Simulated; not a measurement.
# KZn3: a trial structure relaxed, part 2 of 3

Aim: relax KZn3 from this start, ReO3 type (Pm-3m, No. 221), and see where it ends.

DFT PBE, scalar-relativistic, plane waves, PAW. Earlier steps stand in the parts before.

### 3 Rough relaxation on the coarse mesh

Input file input.yaml:

```yaml
crystal:
  lattice:
    - [4.6357441766, 0.0, 0.0]
    - [0.0, 4.6357441766, 0.0]
    - [0.0, 0.0, 4.6357441766]
  atoms:
    - { symbol: K, position: [0.0, 0.0, 0.0] }
    - { symbol: Zn, position: [0.5, 0.0, 0.0] }
    - { symbol: Zn, position: [0.0, 0.5, 0.0] }
    - { symbol: Zn, position: [0.0, 0.0, 0.5] }
basis:
  ecutwfc: 420
kpoints:
  mp_grid: { grid: [4, 4, 4] }
hamiltonian:
  xc: pbe
scf:
  occupations: { method: gaussian, width: 0.1 }
  lower_state_search: "off"
output:
  forces: true
  stress: true
  eigenvalues: true
relax:
  adjacent_minimum: "off"
  f_tol: 0.04
  max_steps: 70
  cell: { stress_tol: 0.4 }
```

Started as:

```
> dft run input.yaml --threads 1 --pin off --max-ram 2560MiB --backend cpu --events-out ev --progress --plain --runs-dir out
```

What it wrote:

```text
Warning: RAYON_NUM_THREADS=1 ignored (pool sized by the plan → 1); use --threads N
Engine: dft, x86_64-unknown-linux-gnu
Pseudopotentials: kind: paw
Pseudopotential: K, paw, valence charge 9, recommended cutoff 420 eV (normal), K.paw
Pseudopotential: Zn, paw, valence charge 12, recommended cutoff 420 eV (normal), Zn.paw
Functional definition: PBE
  parameter kappa = 0.804
  parameter beta = 0.06672455060314922
  exchange = pbe_x(kappa = kappa, mu = beta*pi^2/3)
  correlation = pbe_c(beta = beta)
Crystal: 4 atoms, lattice volume = 99.623 Å³
Basis set: ecut = 420 eV, 1935 PW (Γ), exchange–correlation on 64×64×64 points (8 copies of the dense FFT grid, shifted against one another)
Bands: 27, of which v1, the nominal top of the filled ones, is band 23 counted from 1 (22 counted from 0)
Symmetry: 48 space group operations
Space group: Pm-3m (ITA 221), of the structure as read, at distance tolerance 4.6e-5 Å
k-points: 10 of 64
Non-local potential: K, projectors of the file, l = 0: 3, l = 1: 2, l = 2: 2
Non-local potential: Zn, projectors of the file, l = 0: 2, l = 1: 2, l = 2: 3, l = 3: 1
PAW form: soft (Blöchl's): semilocal exchange-correlation on the pseudo side does not see the compensation charge
PAW one-centre angular grid: K, 110 points (default); XC on 64 Gauss nodes
PAW one-centre angular grid: Zn, 590 points (default); XC on 64 Gauss nodes
Initial density: superposition of atomic densities (neutral atoms: chi_scale 0, normalization atom), corrected by the library's trained network
Initial wavefunctions: pseudopotential atomic-orbital guess
Functional: x = pbe(κ = 0.804, μ = 0.2195149727645171), c = pbe(β = 0.06672455060314922)
SCF iter   1: F=—  HF=-11485.854014 eV  |F-HF|=—  |Δ(HF+E_count)|=         —  Δρ=1.15e-2  dr2=1.46e-1  ethr=1.77e-3  ⟨swp⟩=6.4  Hψ=1323  notcnv=0
preconditioner: auto → LDOS  [metal: Δε(μ)=0.100 eV  Ē_g=9.898 eV  σ=0.100 eV  W_gap=0.49  n_scr=26 (ndim 8)  ℏωp=24.4 eV  f_vac=0.100  D(μ)=3.23/eV (n_scr^D=26)  β→1.0]
SCF iter   2: F=—  HF=-11485.836220 eV  |F-HF|=—  |Δ(HF+E_count)|=   1.78e-2  Δρ=8.88e-3  dr2=5.11e-2  ethr=3.25e-4  ⟨swp⟩=2.4  Hψ=624  notcnv=0  defer=3
SCF iter   3: F=—  HF=-11485.833611 eV  |F-HF|=—  |Δ(HF+E_count)|=   2.61e-3  Δρ=7.38e-3  dr2=3.66e-2  ethr=1.14e-4  ⟨swp⟩=2.1  Hψ=495  notcnv=0  defer=3
SCF iter   4: F=—  HF=-11485.819723 eV  |F-HF|=—  |Δ(HF+E_count)|=   1.39e-2  Δρ=2.22e-3  dr2=5.72e-3  ethr=8.12e-5  ⟨swp⟩=2.0  Hψ=507  notcnv=0  defer=3
SCF iter   5: F=—  HF=-11485.818239 eV  |F-HF|=—  |Δ(HF+E_count)|=   1.48e-3  Δρ=5.76e-4  dr2=4.49e-4  ethr=1.27e-5  ⟨swp⟩=2.0  Hψ=476  notcnv=0  defer=3
SCF iter   6: F=—  HF=-11485.818136 eV  |F-HF|=—  |Δ(HF+E_count)|=   1.04e-4  Δρ=1.09e-4  dr2=1.63e-5  ethr=9.98e-7  ⟨swp⟩=2.1  Hψ=472  notcnv=0  defer=3
SCF iter   7: F=—  HF=-11485.818052 eV  |F-HF|=—  |Δ(HF+E_count)|=   8.36e-5  Δρ=1.56e-5  dr2=3.03e-7  ethr=3.63e-8  ⟨swp⟩=2.0  Hψ=485  notcnv=0  defer=3
SCF iter   8: F=-11485.818053 eV  HF=-11485.818053 eV  |F-HF|=2.49e-8  |Δ(HF+E_count)|=   5.94e-7  Δρ=3.24e-6  dr2=1.85e-8  ethr=2.22e-10  ⟨swp⟩=7.5  Hψ=1277  notcnv=0
SCF 1 converged in 8 iterations: F = -11485.818053 eV  dr2 = 1.85e-8
relax step   1: F+E_penalty+E_count = -11485.81805266 eV  Δ(F+E_penalty+E_count) = +0.000e0 eV  max|allowed force component| = 1.579e-29 eV/Å  Δτ_max = 0.0000 Å  P = +22.382 GPa  Ω = 99.623 Å³  (8 SCF iters, dr2 threshold 1.00e-7 eV, accepted)
Crystal: 4 atoms, lattice volume = 114.883 Å³
Basis set: ecut = 420 eV, 2205 PW (Γ), exchange–correlation on 64×64×64 points (8 copies of the dense FFT grid, shifted against one another)
Initial density: handed on by an earlier stage of this run
Initial wavefunctions: those handed on with the density
iter 1 solved again at ethr=7.54e-5 eV; its pass at ethr=3.10e-3 eV (dr2=3.39e-2 eV) is discarded
SCF iter   1: F=—  HF=-11487.562595 eV  |F-HF|=—  |Δ(HF+E_count)|=         —  Δρ=5.84e-3  dr2=3.65e-2  ethr=7.54e-5  ⟨swp⟩=1.8  Hψ=1625  notcnv=0
preconditioner: auto → LDOS  [metal: Δε(μ)=0.034 eV  Ē_g=9.842 eV  σ=0.100 eV  W_gap=0.19  n_scr=26 (ndim 8)  ℏωp=22.7 eV  f_vac=0.132  D(μ)=5.23/eV (n_scr^D=32)  β→1.0]
SCF iter   2: F=—  HF=-11487.580554 eV  |F-HF|=—  |Δ(HF+E_count)|=   1.80e-2  Δρ=9.81e-3  dr2=6.24e-2  ethr=7.54e-5  ⟨swp⟩=3.5  Hψ=708  notcnv=0  recentre
SCF iter   3: F=—  HF=-11487.553443 eV  |F-HF|=—  |Δ(HF+E_count)|=   2.71e-2  Δρ=1.80e-3  dr2=3.86e-3  ethr=7.54e-5  ⟨swp⟩=2.1  Hψ=588  notcnv=0  defer=2
SCF iter   4: F=—  HF=-11487.552796 eV  |F-HF|=—  |Δ(HF+E_count)|=   6.47e-4  Δρ=4.18e-4  dr2=2.59e-4  ethr=8.57e-6  ⟨swp⟩=2.0  Hψ=455  notcnv=0  defer=2
SCF iter   5: F=—  HF=-11487.552892 eV  |F-HF|=—  |Δ(HF+E_count)|=   9.55e-5  Δρ=1.08e-4  dr2=2.07e-5  ethr=5.75e-7  ⟨swp⟩=2.1  Hψ=486  notcnv=0  defer=2
SCF iter   6: F=—  HF=-11487.552906 eV  |F-HF|=—  |Δ(HF+E_count)|=   1.44e-5  Δρ=5.08e-5  dr2=5.54e-6  ethr=4.61e-8  ⟨swp⟩=2.0  Hψ=305  notcnv=0  defer=2
SCF iter   7: F=—  HF=-11487.552907 eV  |F-HF|=—  |Δ(HF+E_count)|=   6.33e-7  Δρ=1.60e-5  dr2=6.69e-7  ethr=1.23e-8  ⟨swp⟩=2.0  Hψ=487  notcnv=0  defer=2
SCF iter   8: F=-11487.552907 eV  HF=-11487.552907 eV  |F-HF|=5.07e-8  |Δ(HF+E_count)|=   3.66e-7  Δρ=5.21e-6  dr2=5.34e-8  ethr=8.89e-10  ⟨swp⟩=7.5  Hψ=1239  notcnv=0
SCF 2 converged in 8 iterations: F = -11487.552907 eV  dr2 = 5.34e-8
relax step   2: F+E_penalty+E_count = -11487.55290738 eV  Δ(F+E_penalty+E_count) = -1.735e0 eV  max|allowed force component| = 4.885e-30 eV/Å  Δτ_max = 0.0000 Å  P = +14.776 GPa  Ω = 114.883 Å³  energy of the carried Pulay correction = -3.722e-3 eV  (8 SCF iters, dr2 threshold 4.00e-7 eV, accepted)
Crystal: 4 atoms, lattice volume = 131.655 Å³
Basis set: ecut = 420 eV, 2553 PW (Γ), exchange–correlation on 64×64×64 points (8 copies of the dense FFT grid, shifted against one another)
iter 1 solved again at ethr=4.76e-5 eV; its pass at ethr=3.10e-3 eV (dr2=2.14e-2 eV) is discarded
SCF iter   1: F=—  HF=-11488.812146 eV  |F-HF|=—  |Δ(HF+E_count)|=         —  Δρ=4.44e-3  dr2=2.37e-2  ethr=4.76e-5  ⟨swp⟩=1.8  Hψ=1657  notcnv=0
preconditioner: auto → LDOS  [metal: Δε(μ)=0.055 eV  Ē_g=9.595 eV  σ=0.100 eV  W_gap=0.30  n_scr=26 (ndim 8)  ℏωp=21.2 eV  f_vac=0.163  D(μ)=4.84/eV (n_scr^D=32)  β→1.0]
SCF iter   2: F=—  HF=-11488.819143 eV  |F-HF|=—  |Δ(HF+E_count)|=   7.00e-3  Δρ=6.40e-3  dr2=3.10e-2  ethr=4.76e-5  ⟨swp⟩=3.7  Hψ=685  notcnv=0
SCF iter   3: F=—  HF=-11488.805638 eV  |F-HF|=—  |Δ(HF+E_count)|=   1.35e-2  Δρ=7.25e-4  dr2=4.22e-4  ethr=4.76e-5  ⟨swp⟩=2.0  Hψ=530  notcnv=0
SCF iter   4: F=—  HF=-11488.806077 eV  |F-HF|=—  |Δ(HF+E_count)|=   4.39e-4  Δρ=2.25e-4  dr2=7.93e-5  ethr=9.39e-7  ⟨swp⟩=2.0  Hψ=457  notcnv=0  defer=2
SCF iter   5: F=—  HF=-11488.806141 eV  |F-HF|=—  |Δ(HF+E_count)|=   6.41e-5  Δρ=4.71e-5  dr2=3.99e-6  ethr=1.76e-7  ⟨swp⟩=2.2  Hψ=492  notcnv=0  defer=1
SCF iter   6: F=—  HF=-11488.806151 eV  |F-HF|=—  |Δ(HF+E_count)|=   1.00e-5  Δρ=1.78e-5  dr2=6.89e-7  ethr=8.87e-9  ⟨swp⟩=2.1  Hψ=501  notcnv=0  defer=3
SCF iter   7: F=-11488.806153 eV  HF=-11488.806153 eV  |F-HF|=8.92e-8  |Δ(HF+E_count)|=   1.35e-6  Δρ=4.61e-6  dr2=7.06e-8  ethr=8.89e-10  ⟨swp⟩=7.2  Hψ=1230  notcnv=0
SCF 3 converged in 7 iterations: F = -11488.806153 eV  dr2 = 7.06e-8
relax step   3: F+E_penalty+E_count = -11488.80615264 eV  Δ(F+E_penalty+E_count) = -1.253e0 eV  max|allowed force component| = 2.531e-29 eV/Å  Δτ_max = 0.0000 Å  P = +9.571 GPa  Ω = 131.655 Å³  energy of the carried Pulay correction = -7.252e-3 eV  (7 SCF iters, dr2 threshold 4.00e-7 eV, accepted)
[... from here on, the SCF cycles and remarks between the steps are left out ...]
relax step   4: F+E_penalty+E_count = -11489.64627140 eV  Δ(F+E_penalty+E_count) = -8.401e-1 eV  max|allowed force component| = 6.837e-30 eV/Å  Δτ_max = 0.0000 Å  P = +4.867 GPa  Ω = 150.483 Å³  energy of the carried Pulay correction = -1.066e-2 eV  (7 SCF iters, dr2 threshold 4.00e-7 eV, accepted)
relax step   5: F+E_penalty+E_count = -11489.94147563 eV  Δ(F+E_penalty+E_count) = -2.952e-1 eV  max|allowed force component| = 1.883e-29 eV/Å  Δτ_max = 0.0000 Å  P = -0.123 GPa  Ω = 170.491 Å³  energy of the carried Pulay correction = -1.378e-2 eV  (7 SCF iters, dr2 threshold 4.00e-7 eV, accepted)
relax step   6: F+E_penalty+E_count = -11490.39504943 eV  Δ(F+E_penalty+E_count) = -4.536e-1 eV  max|allowed force component| = 1.647e-29 eV/Å  Δτ_max = 0.0000 Å  P = +4.173 GPa  Ω = 170.491 Å³  stress off target by 4.17e0 GPa  SCF on the basis re-selected at this cell (its energy is not comparable with the rows above)  (11 SCF iters)
relax step   7: F+E_penalty+E_count = -11490.82964333 eV  Δ(F+E_penalty+E_count) = -4.346e-1 eV  max|allowed force component| = 3.086e-29 eV/Å  Δτ_max = 0.0000 Å  P = +3.011 GPa  Ω = 190.104 Å³  energy of the carried Pulay correction = -2.899e-3 eV  (7 SCF iters, dr2 threshold 4.00e-7 eV, accepted)
relax step   8: F+E_penalty+E_count = -11491.17691422 eV  Δ(F+E_penalty+E_count) = -3.473e-1 eV  max|allowed force component| = 3.123e-30 eV/Å  Δτ_max = 0.0000 Å  P = +1.871 GPa  Ω = 213.412 Å³  energy of the carried Pulay correction = -7.947e-3 eV  (6 SCF iters, dr2 threshold 4.00e-7 eV, accepted)
relax step   9: F+E_penalty+E_count = -11491.38525169 eV  Δ(F+E_penalty+E_count) = -2.083e-1 eV  max|allowed force component| = 4.511e-30 eV/Å  Δτ_max = 0.0000 Å  P = +0.869 GPa  Ω = 238.551 Å³  energy of the carried Pulay correction = -1.276e-2 eV  (7 SCF iters, dr2 threshold 4.00e-7 eV, accepted)
relax step  10: F+E_penalty+E_count = -11491.43080824 eV  Δ(F+E_penalty+E_count) = -4.556e-2 eV  max|allowed force component| = 9.224e-30 eV/Å  Δτ_max = 0.0000 Å  P = -0.346 GPa  Ω = 265.622 Å³  energy of the carried Pulay correction = -1.708e-2 eV  (7 SCF iters, dr2 threshold 4.00e-7 eV, accepted)
relax step  11: F+E_penalty+E_count = -11491.43893528 eV  Δ(F+E_penalty+E_count) = -8.127e-3 eV  max|allowed force component| = 1.199e-29 eV/Å  Δτ_max = 0.0000 Å  P = +0.073 GPa  Ω = 257.301 Å³  energy of the carried Pulay correction = -1.584e-2 eV  (8 SCF iters, accepted)
relax step  12: F+E_penalty+E_count = -11491.53872289 eV  Δ(F+E_penalty+E_count) = -9.979e-2 eV  max|allowed force component| = 3.187e-29 eV/Å  Δτ_max = 0.0000 Å  P = +0.861 GPa  Ω = 257.301 Å³  stress off target by 8.61e-1 GPa  SCF on the basis re-selected at this cell (its energy is not comparable with the rows above)  (9 SCF iters)
relax step  13: F+E_penalty+E_count = -11491.60890892 eV  Δ(F+E_penalty+E_count) = -7.019e-2 eV  max|allowed force component| = 1.136e-28 eV/Å  Δτ_max = 0.0000 Å  P = +0.655 GPa  Ω = 272.456 Å³  energy of the carried Pulay correction = -1.266e-3 eV  (6 SCF iters, dr2 threshold 4.00e-7 eV, accepted)
relax step  14: F+E_penalty+E_count = -11491.69681417 eV  Δ(F+E_penalty+E_count) = -8.791e-2 eV  max|allowed force component| = 6.114e-30 eV/Å  Δτ_max = 0.0000 Å  P = +0.359 GPa  Ω = 301.955 Å³  energy of the carried Pulay correction = -4.650e-3 eV  (6 SCF iters, dr2 threshold 4.00e-7 eV, accepted)
relax step  15: F+E_penalty+E_count = -11491.73753894 eV  Δ(F+E_penalty+E_count) = -4.072e-2 eV  max|allowed force component| = 2.445e-29 eV/Å  Δτ_max = 0.0000 Å  P = +0.095 GPa  Ω = 333.509 Å³  energy of the carried Pulay correction = -9.071e-3 eV  (8 SCF iters, accepted)
relax step  16: F+E_penalty+E_count = -11491.73867510 eV  Δ(F+E_penalty+E_count) = -1.136e-3 eV  max|allowed force component| = 2.894e-29 eV/Å  Δτ_max = 0.0000 Å  P = -0.029 GPa  Ω = 346.574 Å³  energy of the carried Pulay correction = -1.072e-2 eV  (7 SCF iters, accepted)
Basis set: ecut = 420 eV, 6763 PW (Γ), exchange–correlation on 96×96×96 points (8 copies of the dense FFT grid, shifted against one another)
iter 1 solved again at ethr=1.10e-5 eV; its pass at ethr=3.10e-3 eV (dr2=4.94e-3 eV) is discarded
SCF iter   1: F=—  HF=-11491.631948 eV  |F-HF|=—  |Δ(HF+E_count)|=         —  Δρ=1.50e-3  dr2=4.30e-3  ethr=1.10e-5  ⟨swp⟩=2.4  Hψ=1542  notcnv=0
preconditioner: auto → LDOS  [metal: Δε(μ)=0.044 eV  Ē_g=8.794 eV  σ=0.100 eV  W_gap=0.25  n_scr=32 (ndim 8)  ℏωp=13.1 eV  f_vac=0.434  D(μ)=2.75/eV (n_scr^D=6)  β→1.0]
SCF iter   2: F=—  HF=-11491.758007 eV  |F-HF|=—  |Δ(HF+E_count)|=   1.26e-1  Δρ=7.46e-4  dr2=1.92e-3  ethr=9.57e-6  ⟨swp⟩=2.6  Hψ=507  notcnv=0
SCF iter   3: F=—  HF=-11491.754780 eV  |F-HF|=—  |Δ(HF+E_count)|=   3.23e-3  Δρ=3.36e-4  dr2=7.19e-4  ethr=4.26e-6  ⟨swp⟩=2.0  Hψ=458  notcnv=0
SCF iter   4: F=—  HF=-11491.752038 eV  |F-HF|=—  |Δ(HF+E_count)|=   2.74e-3  Δρ=2.33e-4  dr2=2.44e-4  ethr=1.60e-6  ⟨swp⟩=2.0  Hψ=458  notcnv=0
SCF iter   5: F=—  HF=-11491.752755 eV  |F-HF|=—  |Δ(HF+E_count)|=   7.17e-4  Δρ=1.70e-4  dr2=6.66e-6  ethr=5.41e-7  ⟨swp⟩=2.0  Hψ=307  notcnv=0
SCF iter   6: F=—  HF=-11491.757285 eV  |F-HF|=—  |Δ(HF+E_count)|=   4.53e-3  Δρ=1.98e-5  dr2=3.12e-6  ethr=1.48e-8  ⟨swp⟩=3.6  Hψ=541  notcnv=0
SCF iter   7: F=—  HF=-11491.757445 eV  |F-HF|=—  |Δ(HF+E_count)|=   1.60e-4  Δρ=1.76e-5  dr2=2.86e-6  ethr=6.93e-9  ⟨swp⟩=2.8  Hψ=412  notcnv=0
SCF iter   8: F=—  HF=-11491.757442 eV  |F-HF|=—  |Δ(HF+E_count)|=   3.45e-6  Δρ=3.51e-6  dr2=1.26e-7  ethr=6.35e-9  ⟨swp⟩=2.0  Hψ=311  notcnv=0
SCF iter   9: F=—  HF=-11491.757442 eV  |F-HF|=—  |Δ(HF+E_count)|=   1.01e-7  Δρ=9.39e-7  dr2=8.43e-9  ethr=2.81e-10  ⟨swp⟩=2.3  Hψ=375  notcnv=0
SCF iter  10: F=-11491.757442 eV  HF=-11491.757442 eV  |F-HF|=2.47e-10  |Δ(HF+E_count)|=   7.52e-9  Δρ=1.65e-7  dr2=2.74e-10  ethr=5.69e-12  ⟨swp⟩=6.4  Hψ=994  notcnv=0
SCF 17 converged in 10 iterations: F = -11491.757442 eV  dr2 = 2.74e-10
relax step  17: F+E_penalty+E_count = -11491.75744204 eV  Δ(F+E_penalty+E_count) = -1.877e-2 eV  max|allowed force component| = 3.359e-29 eV/Å  Δτ_max = 0.0000 Å  P = +0.084 GPa  Ω = 346.574 Å³  stress off target by 8.44e-2 GPa  SCF on the basis re-selected at this cell (its energy is not comparable with the rows above)  (10 SCF iters)
basis re-selected at this cell: Δ(F+E_penalty+E_count) = -1.877e-2 eV, ΔP = +0.114 GPa vs the last step (what re-selecting the basis moved, of the pressure what is left beyond the Pulay correction that the steps carried, after the strain that the cell walked since its last selection, with what the two solves' SCF thresholds leave and, on support functions, any second-order correction that the steps lacked; it is no measure of the basis error at this ecutwfc). The dense FFT grid was sized anew with the basis: this SCF ran on 48×48×48 points, the steps before it on 45×45×45, so part of this shift can come from that change (see relax.cell in the input reference). This SCF's stress stands 8.44e-2 GPa from its target on what of the cell is left free (relax.cell.stress_tol is 4.00e-1 GPa) and its largest allowed force component is 3.36e-29 eV/Å (relax.f_tol is 4.00e-2 eV/Å): within both
SCF converged after 10 iterations
Free energy (F): -11491.757442 eV
Harris-Foulkes:  -11491.757442 eV  (|F-HF|=2.47e-10)
Internal energy: -11491.746474 eV  (E = F + TS)
E sigma→0 (E₀):  -11491.751958 eV
Entropy (-TS):   -0.010968 eV (-2.742 meV/atom)
Fermi energy:    0.321436 eV
--- Per-component energies (eV) ---
  E_band       = -395.274641
  E_kinetic    = 639.510719
  E_local      = -8856.529332  (includes V_loc(G=0)·N_el)
  E_nonlocal   = 1849.807086
  E_hartree    = 3745.426627
  E_xc         = -539.143486
  E_vxc        = -309.117189  (∫ρ·V_xc dr)
  E_paw        = -6259.299796  (= ΣΔE_a)
  E_vpaw       = -1209.799516  (= ΣTr[D̂ρ^β])
  E_aug_tail   = -0.001095  (compensation charges beyond the density's cutoff)
  E_ewald      = -2071.517198
  E_smearing   = -0.010968  (= −TS)
  E_closure    = -0.000000  (closes the sum)
  Σ components = -11491.757442   (vs F -11491.757442, Δ=0.00e0)
--- Forces (eV/Å), atoms counted from 1 ---
  atom   1  K     -0.00000000    -0.00000000     0.00000000
  atom   2  Zn    -0.00000000     0.00000000     0.00000000
  atom   3  Zn     0.00000000    -0.00000000    -0.00000000
  atom   4  Zn    -0.00000000    -0.00000000     0.00000000
  max |Σ_I F_I| component: 5.08e-29 eV/Å
--- Stress (GPa, compression-positive) ---
        0.084439       0.000000       0.000000
        0.000000       0.084439      -0.000000
        0.000000      -0.000000       0.084439
  P = ⅓ Tr σ = 0.0844 GPa (0.844 kbar)
--- Band table (eV; the first three rows and the last of 10) ---
  k-point 0: bands = ["-31.7049", "-15.2087", "-15.2087", "-15.2087", "-7.3599", "-7.3556", "-7.3556", "-7.3556", "-7.3535", "-7.3535", "-7.3497", "-7.3497", "-7.3486", "-7.3486", "-7.3486", "-7.3439", "-7.3348", "-7.3348", "-7.3348", "-4.0818", "-3.0516", "-3.0516", "0.6039", "0.6039", "0.6039", "2.4509", "2.4509"]
  k-point 1: bands = ["-31.7049", "-15.2097", "-15.2087", "-15.2087", "-7.3578", "-7.3550", "-7.3533", "-7.3530", "-7.3530", "-7.3522", "-7.3497", "-7.3491", "-7.3482", "-7.3482", "-7.3480", "-7.3450", "-7.3376", "-7.3376", "-7.3348", "-3.9703", "-3.1748", "-3.0423", "0.6699", "0.7301", "0.7301", "2.0305", "2.0305"]
  k-point 2: bands = ["-31.7049", "-15.2107", "-15.2087", "-15.2087", "-7.3564", "-7.3544", "-7.3531", "-7.3505", "-7.3505", "-7.3502", "-7.3498", "-7.3498", "-7.3468", "-7.3455", "-7.3441", "-7.3441", "-7.3440", "-7.3440", "-7.3348", "-3.8001", "-3.3587", "-3.0328", "0.9443", "0.9443", "1.0020", "1.2587", "1.5810"]
  k-point 9: bands = ["-31.7049", "-15.2108", "-15.2108", "-15.2108", "-7.3540", "-7.3528", "-7.3528", "-7.3528", "-7.3489", "-7.3489", "-7.3489", "-7.3479", "-7.3479", "-7.3430", "-7.3430", "-7.3430", "-7.3388", "-7.3388", "-7.3388", "-3.2783", "-3.2783", "-3.2783", "-0.5593", "0.5280", "0.5280", "0.5280", "2.0553"]
--- Relaxed structure (14 steps of the walk, 14 accepted, 3 SCFs on fresh bases) ---
  F+E_penalty+E_count = -11491.75744204 eV   max|allowed force component| = 3.359e-29 eV/Å   (the final SCF, on the basis selected at the relaxed cell)
  cell:  # Å, volume = 346.5743 Å³
    - [7.024231055887067, 4.754639550205988e-33, 1.7718555488362567e-32]
    - [-9.58952618142812e-34, 7.024231055887066, -7.703719777548943e-34]
    - [1.9002508784620725e-32, -7.703719777548943e-34, 7.024231055887066]
  atoms:
    - { symbol: K, position: [-1.0142875066551115e-37, -3.380958944169231e-39, -1.3523833369004936e-38] }
    - { symbol: Zn, position: [0.49999999999999994, -4.395245811946258e-38, 4.0571500251815847e-38] }
    - { symbol: Zn, position: [-2.907624177192131e-37, 0.5, -1.3523833678365424e-38] }
    - { symbol: Zn, position: [6.76191582689446e-39, -4.395245988348729e-38, 0.5] }
```

Run time: 38 s. Hardware: 1 thread of Intel Xeon 6975P-C (Granite Rapids), shared host; peak memory 0.56 GiB.

Step by step:

```csv
step,energy from step 1 (eV/cell),largest force component (eV/Å),pressure (GPa),volume (Å³)
1,0.0000,0.0000,22.38,99.62
2,-1.7349,0.0000,14.78,114.88
3,-2.9881,0.0000,9.57,131.66
4,-3.8282,0.0000,4.87,150.48
5,-4.1234,0.0000,-0.12,170.49
6,-4.5770,0.0000,4.17,170.49
7,-5.0116,0.0000,3.01,190.10
8,-5.3589,0.0000,1.87,213.41
9,-5.5672,0.0000,0.87,238.55
10,-5.6128,0.0000,-0.35,265.62
11,-5.6209,0.0000,0.07,257.30
12,-5.7207,0.0000,0.86,257.30
13,-5.7909,0.0000,0.66,272.46
14,-5.8788,0.0000,0.36,301.95
15,-5.9195,0.0000,0.10,333.51
16,-5.9206,0.0000,-0.03,346.57
17,-5.9394,0.0000,0.08,346.57
```

Step 1 is the start. Steps 6, 12, 17 each repeat the geometry before them on a plane-wave basis chosen anew, so the energy can jump there without any move.

|  | before | after | change |
| --- | --- | --- | --- |
| a (Å) | 4.636 | 7.024 | +51.5 % |
| b (Å) | 4.636 | 7.024 | +51.5 % |
| c (Å) | 4.636 | 7.024 | +51.5 % |
| volume (Å³/atom) | 24.91 | 86.64 | +247.9 % |
| shortest distance (Å) | 2.318 | 3.512 | +51.5 % |
| space group (0.01 Å) | Pm-3m | Pm-3m | same |

Forces and stress were held to the start's 48 operations: a distortion of lower symmetry was not tested.

(Part 2 of 3 ends here.)
